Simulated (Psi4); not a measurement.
# CH4F2NSi (SMILES [CH2][Si](N)(F)F) at UB2PLYP/cc-pVTZ (density fitting with cc-pvqz-jkfit, density fitting for correlation, sweep point 5)

Aim: the vertical ionisation energy of CH4F2NSi at UB2PLYP/cc-pVTZ (density fitting with cc-pvqz-jkfit, density fitting for correlation, sweep point 5), from 2 runs. 

Program for the calculation: Psi4 1.11.

5 further runs of the same task are left out: 3 that didn't finish, 2 set aside as unsound or not needed. Runs told in other sessions of the task aren't counted.

### Step 1. The molecule

CH4F2NSi has 9 atoms, charge 0, and is taken as a doublet. As SMILES, `[CH2][Si](N)(F)F`. The coordinates come from a PBE0-D4/def2-TZVP relaxation. This is one conformer, not always the lowest.

Bond lengths: C1–Si2 1.823 Å, Si2–N3 1.688 Å, Si2–F4 1.594 Å, Si2–F5 1.591 Å, C1–H6 1.085 Å, C1–H7 1.085 Å, N3–H8 1.006 Å, N3–H9 1.007 Å. Some angles: C1–Si2–N3 112.1°, C1–Si2–F4 106.9°, C1–Si2–F5 113.0°, N3–Si2–F4 114.7°, N3–Si2–F5 105.8°, F4–Si2–F5 104.2°, Si2–C1–H6 122.3°, Si2–C1–H7 122.4°, Si2–N3–H8 121.8°, Si2–N3–H9 121.2°.

### Step 2. A single-point energy at UB2PLYP/cc-pVTZ (density fitting with cc-pvqz-jkfit, density fitting for correlation, sweep point 5)

Input file calc.dat:

```
memory 1600 MB

molecule geom {
  0 2
  C     -0.763100     1.160900    -0.667300
  Si     0.513100    -0.062600    -0.222300
  N      0.040900    -1.027100     1.079700
  F      0.867500    -0.865400    -1.552600
  F      1.891100     0.605000     0.209000
  H     -1.341000     1.694200     0.079700
  H     -0.975600     1.430100    -1.696400
  H     -0.863600    -1.465700     1.112900
  H      0.719500    -1.515700     1.640200
  symmetry c1
}

set {
  reference            uks
  puream               true
  scf_type             df
  dft_radial_points    99
  dft_spherical_points 590
  num_frozen_docc      9
  df_basis_scf         cc-pvqz-jkfit
  maxiter              100
}

result, w = energy('b2plyp/cc-pVTZ', return_wfn=True)
```

Started as:

```
$ psi4 calc.dat calc.out -n 1
```

calc.out:

```text
Psi4 1.11 release

   => Loading Basis Set <=

    Name: CC-PVTZ
    Role: ORBITAL
    Keyword: BASIS

         ---------------------------------------------------------
                                   SCF
                              UKS Reference
                        1 Threads,   1525 MiB Core
         ---------------------------------------------------------

  ==> Geometry <==

    Molecular point group: c1
    Full point group: C1

    Geometry (in Angstrom), charge = 0, multiplicity = 2:

       Center              X                  Y                   Z               Mass
    ------------   -----------------  -----------------  -----------------  -----------------
         C           -1.343254409704     1.233875909190    -0.422646557448    12.000000000000
         SI          -0.067054409704     0.010375909190     0.022353442552    27.976926534650
         N           -0.539254409704    -0.954124090810     1.324353442552    14.003074004430
         F            0.287345590296    -0.792424090810    -1.307946557448    18.998403162730
         F            1.310945590296     0.677975909190     0.453653442552    18.998403162730
         H           -1.921154409704     1.767175909190     0.324353442552     1.007825032230
         H           -1.555754409704     1.503075909190    -1.451746557448     1.007825032230
         H           -1.443754409704    -1.392724090810     1.357553442552     1.007825032230
         H            0.139345590296    -1.442724090810     1.884853442552     1.007825032230

  Running in c1 symmetry.

  Rotational constants: A =      0.13333  B =      0.12779  C =      0.11850 [cm^-1]
  Rotational constants: A =   3997.01832  B =   3831.18669  C =   3552.57290 [MHz]
  Nuclear repulsion =  250.669711442249650

  Charge       = 0
  Multiplicity = 2
  Electrons    = 49
  Nalpha       = 25
  Nbeta        = 24

  ==> Algorithm <==

  SCF Algorithm Type is DF.
  DIIS enabled.
  MOM disabled.
  Fractional occupation disabled.
  Guess Type is SAD.
  Energy threshold   = 1.00e-06
  Density threshold  = 1.00e-06
  Integral threshold = 1.00e-12

  ==> Primary Basis <==

  Basis Set: CC-PVTZ
    Blend: CC-PVTZ
    Number of shells: 76
    Number of basis functions: 210
    Number of Cartesian functions: 239
    Spherical Harmonics?: true
    Max angular momentum: 3

  ==> DFT Potential <==

   => LibXC <=

    Version 7.1.2

   => Composite Functional: B2PLYP <=

    B2PLYP Double Hybrid Exchange-Correlation Functional

    Deriv               =              1
    GGA                 =           TRUE
    Meta                =          FALSE

    Exchange Hybrid     =           TRUE
    MP2 Hybrid          =           TRUE

   => Exchange Functionals <=

    0.4700     XC_GGA_X_B88

   => Exact (HF) Exchange <=

    0.5300               HF

   => Correlation Functionals <=

    0.7300     XC_GGA_C_LYP

   => MP2 Correlation <=

    0.2700       MP2

   => LibXC Density Thresholds  <==

    XC_GGA_C_LYP:  1.00E-14
    XC_GGA_X_B88:  1.00E-15

   => Molecular Quadrature <=

    Radial Scheme          =       TREUTLER
    Pruning Scheme         =           NONE
    Nuclear Scheme         =       TREUTLER

    Blocking Scheme        =         OCTREE
    BS radius alpha        =              1
    Pruning alpha          =              1
    Radial Points          =             99
    Spherical Points       =            590
    Total Points           =         500470
    Total Blocks           =           3582
    Max Points             =            256
    Max Functions          =            210
    Weights Tolerance      =       1.00E-15

   => Loading Basis Set <=

    Name: CC-PVQZ-JKFIT
    Role: JKFIT
    Keyword: DF_BASIS_SCF

  ==> Integral Setup <==

  DFHelper Memory: AOs need 0.261 GiB; user supplied 0.261 GiB.
  SCF_SUBTYPE=INCORE selected. In-core MEM_DF algorithm will be used.
  Using in-core AOs.

  ==> MemDFJK: Density-Fitted J/K Matrices <==

    J tasked:                   Yes
    K tasked:                   Yes
    wK tasked:                   No
    Memory [MiB]:               267
    Algorithm:                 Core
    Schwarz Cutoff:           1E-12
    Mask sparsity (%):       3.8367
    Fitting Condition:        1E-10

   => Auxiliary Basis Set <=

  Basis Set: CC-PVQZ-JKFIT
    Blend: CC-PVQZ-JKFIT
    Number of shells: 204
    Number of basis functions: 776
    Number of Cartesian functions: 1023
    Spherical Harmonics?: true
    Max angular momentum: 5

  Cached 33.3% of DFT collocation blocks in 0.680 [GiB].

  Minimum eigenvalue in the overlap matrix is 1.4138159901E-03.
  Reciprocal condition number of the overlap matrix is 2.3139390330E-04.
    Using symmetric orthogonalization.

  ==> Pre-Iterations <==

  SCF Guess: Superposition of Atomic Densities via on-the-fly atomic UHF (no occupation information).

   -------------------------
    Irrep   Nso     Nmo
   -------------------------
     A        210     210
   -------------------------
    Total     210     210
   -------------------------

  ==> Iterations <==

                           Total Energy        Delta E     RMS |[F,P]|

   @DF-UKS iter SAD:  -583.13979488404323   -5.83140e+02   0.00000e+00
   @DF-UKS iter   1:  -583.82772099138106   -6.87926e-01   3.94335e-03 ADIIS/DIIS
   @DF-UKS iter   2:  -583.88146393879993   -5.37429e-02   3.56673e-03 ADIIS/DIIS
   @DF-UKS iter   3:  -584.08227511814403   -2.00811e-01   2.71693e-04 ADIIS/DIIS
   @DF-UKS iter   4:  -584.08358646705551   -1.31135e-03   9.32196e-05 DIIS
   @DF-UKS iter   5:  -584.08379282548640   -2.06358e-04   1.68713e-05 DIIS
   @DF-UKS iter   6:  -584.08380341932320   -1.05938e-05   7.22001e-06 DIIS
   @DF-UKS iter   7:  -584.08380576707816   -2.34775e-06   3.96236e-06 DIIS
   @DF-UKS iter   8:  -584.08380636805475   -6.00977e-07   1.74018e-06 DIIS
   @DF-UKS iter   9:  -584.08380647176784   -1.03713e-07   3.76246e-07 DIIS
  Energy and wave function converged.

  ==> Post-Iterations <==

   Electrons on quadrature grid:
      Nalpha   =   24.9999994063 ; deviation = -5.937e-07
      Nbeta    =   23.9999991898 ; deviation = -8.102e-07
      Ntotal   =   48.9999985961 ; deviation = -1.404e-06

   @Spin Contamination Metric:   5.026501958E-03
   @S^2 Expected:                7.500000000E-01
   @S^2 Observed:                7.550265020E-01
   @S   Expected:                5.000000000E-01
   @S   Observed:                5.000000000E-01

    Orbital Energies [Eh]
    ---------------------

    Alpha Occupied:

       1A    -67.303928     2A    -25.341875     3A    -25.338862
       4A    -14.825340     5A    -10.636384     6A     -5.684598
       7A     -3.941247     8A     -3.939854     9A     -3.938110
      10A     -1.360301    11A     -1.339681    12A     -0.986011
      13A     -0.811988    14A     -0.648394    15A     -0.588907
      16A     -0.572649    17A     -0.565591    18A     -0.547027
      19A     -0.518943    20A     -0.511081    21A     -0.500877
      22A     -0.492370    23A     -0.436512    24A     -0.349904
      25A     -0.325637

    Alpha Virtual:

      26A      0.066897    27A      0.103042    28A      0.128959
      29A      0.140129    30A      0.153372    31A      0.154849
      32A      0.206914    33A      0.214462    34A      0.277241
      35A      0.292305    36A      0.301827    37A      0.326559
      38A      0.342361    39A      0.363708    40A      0.389011
      41A      0.402537    42A      0.479633    43A      0.505640
      44A      0.522504    45A      0.526758    46A      0.545693
      47A      0.557172    48A      0.569958    49A      0.580050
      50A      0.597785    51A      0.624304    52A      0.677855
      53A      0.701683    54A      0.746339    55A      0.757620
      56A      0.803495    57A      0.832566    58A      0.850763
      59A      0.898597    60A      0.927459    61A      0.959054
      62A      0.997978    63A      1.004423    64A      1.026005
      65A      1.032238    66A      1.038264    67A      1.073216
      68A      1.093247    69A      1.106930    70A      1.132038
      71A      1.140051    72A      1.190809    73A      1.207458
      74A      1.231446    75A      1.251564    76A      1.256975
      77A      1.285509    78A      1.317723    79A      1.341525
      80A      1.376744    81A      1.389342    82A      1.430077
      83A      1.455968    84A      1.475318    85A      1.527033
      86A      1.549090    87A      1.595928    88A      1.627771
      89A      1.657880    90A      1.698750    91A      1.737880
      92A      1.787039    93A      1.800234    94A      1.868858
      95A      1.897370    96A      1.928360    97A      2.139104
      98A      2.220482    99A      2.227406   100A      2.282572
     101A      2.312917   102A      2.384407   103A      2.465269
     104A      2.555091   105A      2.576246   106A      2.609399
     107A      2.654098   108A      2.692754   109A      2.707538
     110A      2.759048   111A      2.781535   112A      2.840078
     113A      2.852400   114A      2.871028   115A      2.906623
     116A      2.923884   117A      3.002723   118A      3.023142
     119A      3.115292   120A      3.123137   121A      3.144824
     122A      3.166784   123A      3.185903   124A      3.205969
     125A      3.304761   126A      3.340769   127A      3.351136
     128A      3.355188   129A      3.383711   130A      3.426300
     131A      3.475433   132A      3.496715   133A      3.529680
     134A      3.581424   135A      3.637500   136A      3.656418
     137A      3.735914   138A      3.801945   139A      3.816243
     140A      3.853195   141A      3.895745   142A      3.924538
     143A      4.024486   144A      4.043294   145A      4.071622
     146A      4.092048   147A      4.118411   148A      4.126404
     149A      4.168039   150A      4.189211   151A      4.216064
     152A      4.294441   153A      4.349485   154A      4.492819
     155A      4.541837   156A      4.563842   157A      4.739601
     158A      4.852207   159A      4.878602   160A      4.890445
     161A      4.911486   162A      4.935122   163A      4.958836
     164A      4.980961   165A      4.989214   166A      5.005474
     167A      5.060865   168A      5.120728   169A      5.197783
     170A      5.311729   171A      5.342950   172A      5.458594
     173A      5.516601   174A      5.717698   175A      5.766180
     176A      5.814606   177A      5.865392   178A      5.873887
     179A      5.922912   180A      6.086121   181A      6.206982
     182A      6.994370   183A      7.067020   184A      7.074463
     185A      7.085941   186A      7.087485   187A      7.088739
     188A      7.092143   189A      7.117554   190A      7.133392
     191A      7.143552   192A      7.146115   193A      7.157519
     194A      7.171353   195A      7.206135   196A      7.210274
     197A      8.562710   198A      8.571697   199A      8.596390
     200A      8.649243   201A      8.847015   202A      8.881488
     203A      8.928120   204A      8.963129   205A      9.003649
     206A      9.039684   207A     11.225967   208A     11.314076
     209A     11.407901   210A     12.300549

    Beta Occupied:

       1A    -67.304129     2A    -25.341222     3A    -25.338734
       4A    -14.825263     5A    -10.620916     6A     -5.684886
       7A     -3.941112     8A     -3.940033     9A     -3.938644
      10A     -1.359231    11A     -1.338776    12A     -0.985414
      13A     -0.757803    14A     -0.645143    15A     -0.587573
      16A     -0.571058    17A     -0.563559    18A     -0.544460
      19A     -0.516312    20A     -0.508430    21A     -0.499352
      22A     -0.485124    23A     -0.422563    24A     -0.349459

    Beta Virtual:

      25A     -0.039823    26A      0.069517    27A      0.108051
      28A      0.130116    29A      0.141632    30A      0.154835
      31A      0.170931    32A      0.211748    33A      0.219369
      34A      0.281079    35A      0.300370    36A      0.310905
      37A      0.328405    38A      0.353453    39A      0.371118
      40A      0.399423    41A      0.437248    42A      0.497731
      43A      0.511628    44A      0.536339    45A      0.539480
      46A      0.549063    47A      0.560392    48A      0.577623
      49A      0.590395    50A      0.602673    51A      0.629154
      52A      0.679347    53A      0.707163    54A      0.754680
      55A      0.758178    56A      0.808288    57A      0.834284
      58A      0.854292    59A      0.905688    60A      0.936251
      61A      0.961082    62A      1.000906    63A      1.005877
      64A      1.028584    65A      1.033852    66A      1.041579
      67A      1.078421    68A      1.098180    69A      1.115244
      70A      1.139984    71A      1.151925    72A      1.195082
      73A      1.217166    74A      1.233623    75A      1.255513
      76A      1.264547    77A      1.288406    78A      1.319216
      79A      1.346143    80A      1.379546    81A      1.393452
      82A      1.435652    83A      1.463520    84A      1.478960
      85A      1.533539    86A      1.552068    87A      1.599701
      88A      1.631965    89A      1.665545    90A      1.699753
      91A      1.740818    92A      1.789098    93A      1.802840
      94A      1.870422    95A      1.898367    96A      1.930772
      97A      2.157141    98A      2.227928    99A      2.230923
     100A      2.298429   101A      2.343006   102A      2.387140
     103A      2.477974   104A      2.573148   105A      2.591267
     106A      2.614167   107A      2.658381   108A      2.698583
     109A      2.712823   110A      2.762938   111A      2.785967
     112A      2.843570   113A      2.867005   114A      2.895722
     115A      2.917244   116A      2.926749   117A      3.021721
     118A      3.025582   119A      3.124441   120A      3.151559
     121A      3.166243   122A      3.186698   123A      3.207613
     124A      3.228914   125A      3.309255   126A      3.349430
     127A      3.356473   128A      3.366380   129A      3.398161
     130A      3.436586   131A      3.491909   132A      3.502638
     133A      3.540385   134A      3.585199   135A      3.639989
     136A      3.657741   137A      3.736870   138A      3.806123
     139A      3.820460   140A      3.856121   141A      3.900778
     142A      3.924971   143A      4.025452   144A      4.044604
     145A      4.072024   146A      4.093005   147A      4.117285
     148A      4.130388   149A      4.167924   150A      4.187013
     151A      4.216392   152A      4.294936   153A      4.349774
     154A      4.493208   155A      4.542353   156A      4.565020
     157A      4.739946   158A      4.865635   159A      4.879931
     160A      4.891531   161A      4.912972   162A      4.937691
     163A      4.960426   164A      4.982925   165A      4.991374
     166A      5.017589   167A      5.071036   168A      5.124901
     169A      5.198166   170A      5.312327   171A      5.346888
     172A      5.458950   173A      5.517885   174A      5.717922
     175A      5.766800   176A      5.815016   177A      5.865674
     178A      5.874204   179A      5.925647   180A      6.086468
     181A      6.207123   182A      6.994560   183A      7.067425
     184A      7.074760   185A      7.086397   186A      7.087995
     187A      7.089198   188A      7.092617   189A      7.117945
     190A      7.133725   191A      7.144099   192A      7.146532
     193A      7.157810   194A      7.171805   195A      7.206376
     196A      7.210647   197A      8.563565   198A      8.572485
     199A      8.597293   200A      8.650032   201A      8.847890
     202A      8.882304   203A      8.928706   204A      8.963658
     205A      9.004198   206A      9.040243   207A     11.235888
     208A     11.316072   209A     11.411801   210A     12.300741

    Final Occupation by Irrep:
              A
    DOCC [    24 ]
    SOCC [     1 ]
    NA   [    25 ]
    NB   [    24 ]

  @DF-UKS Final Energy:  -584.08380647176784

   => Energetics <=

    Nuclear Repulsion Energy =            250.6697114422496497
    One-Electron Energy =               -1307.7684144319116513
    Two-Electron Energy =                 499.7320714362847411
    DFT Exchange-Correlation Energy =     -26.7171749183906933
    Empirical Dispersion Energy =           0.0000000000000000
    VV10 Nonlocal Energy =                  0.0000000000000000
    Total Energy =                       -584.0838064717678435

  UHF NO Occupations:
  HONO-2 :   23  A 1.9996563
  HONO-1 :   24  A 1.9981337
  HONO-0 :   25  A 1.0000000
  LUNO+0 :   26  A 0.0018663
  LUNO+1 :   27  A 0.0003437
  LUNO+2 :   28  A 0.0002681
  LUNO+3 :   29  A 0.0000302

Computation Completed

Properties will be evaluated at   0.000000,   0.000000,   0.000000 [a0]

Properties computed using the SCF density matrix

 Multipole Moments:

 ------------------------------------------------------------------------------------
     Multipole            Electronic (a.u.)      Nuclear  (a.u.)        Total (a.u.)
 ------------------------------------------------------------------------------------

 L = 1.  Multiply by 2.5417464519 to convert [e a0] to [Debye]
 Dipole X            :          5.1164959           -5.9899898           -0.8734939
 Dipole Y            :         -0.7204221            0.5185778           -0.2018444
 Dipole Z            :         -2.3129283            2.7853026            0.4723744
 Magnitude           :                                                    1.0133461

 ------------------------------------------------------------------------------------

	total time  =         78 seconds =       1.30 minutes

   => Loading Basis Set <=

    Name: (CC-PVTZ AUX)
    Role: RIFIT
    Keyword: DF_BASIS_MP2

	 --------------------------------------------------------
	                          DF-MP2
	      2nd-Order Density-Fitted Moller-Plesset Theory
	              UMP2 Wavefunction,   1 Threads

	 --------------------------------------------------------

	 --------------------------------------------------------
	                 NBF =   210, NAUX =   566
	 --------------------------------------------------------
	   CLASS    FOCC     OCC    AOCC    AVIR     VIR    FVIR
	   ALPHA       9      25      16     185     185       0
	    BETA       9      24      15     186     186       0
	 --------------------------------------------------------

	-----------------------------------------------------------
	 ==================> DF-MP2 Energies <====================
	-----------------------------------------------------------
	 Reference Energy          =    -584.0838064717678435 [Eh]
	 Singles Energy            =      -0.0000000000000000 [Eh]
	 Same-Spin Energy          =      -0.2920707451249226 [Eh]
	 Opposite-Spin Energy      =      -0.8597170843744809 [Eh]
	 Correlation Energy        =      -1.1517878294994035 [Eh]
	 Total Energy              =    -585.2355943012672697 [Eh]
	-----------------------------------------------------------
	 ================> DF-SCS-MP2 Energies <==================
	-----------------------------------------------------------
	 SCS Same-Spin Scale       =       0.3333333333333333 [-]
	 SCS Opposite-Spin Scale   =       1.2000000000000000 [-]
	 SCS Same-Spin Energy      =      -0.0973569150416409 [Eh]
	 SCS Opposite-Spin Energy  =      -1.0316605012493771 [Eh]
	 SCS Correlation Energy    =      -1.1290174162910180 [Eh]
	 SCS Total Energy          =    -585.2128238880588924 [Eh]
	-----------------------------------------------------------

    B2PLYP Energy Summary
    ---------------------
    DFT Reference Energy                  =  -584.0838064717678435
    Scaled MP2 Correlation                =    -0.3109827139648390
    @Final double-hybrid DFT total energy =  -584.3947891857326340

	total time  =          2 seconds =       0.03 minutes

    Psi4 run time: 0:01:20.25
```

It took 82 s on 1 thread of Intel Xeon at 2.60GHz (Ice Lake), shared host; peak memory 1.3 GiB.

(Part 1 of 2 ends here.)
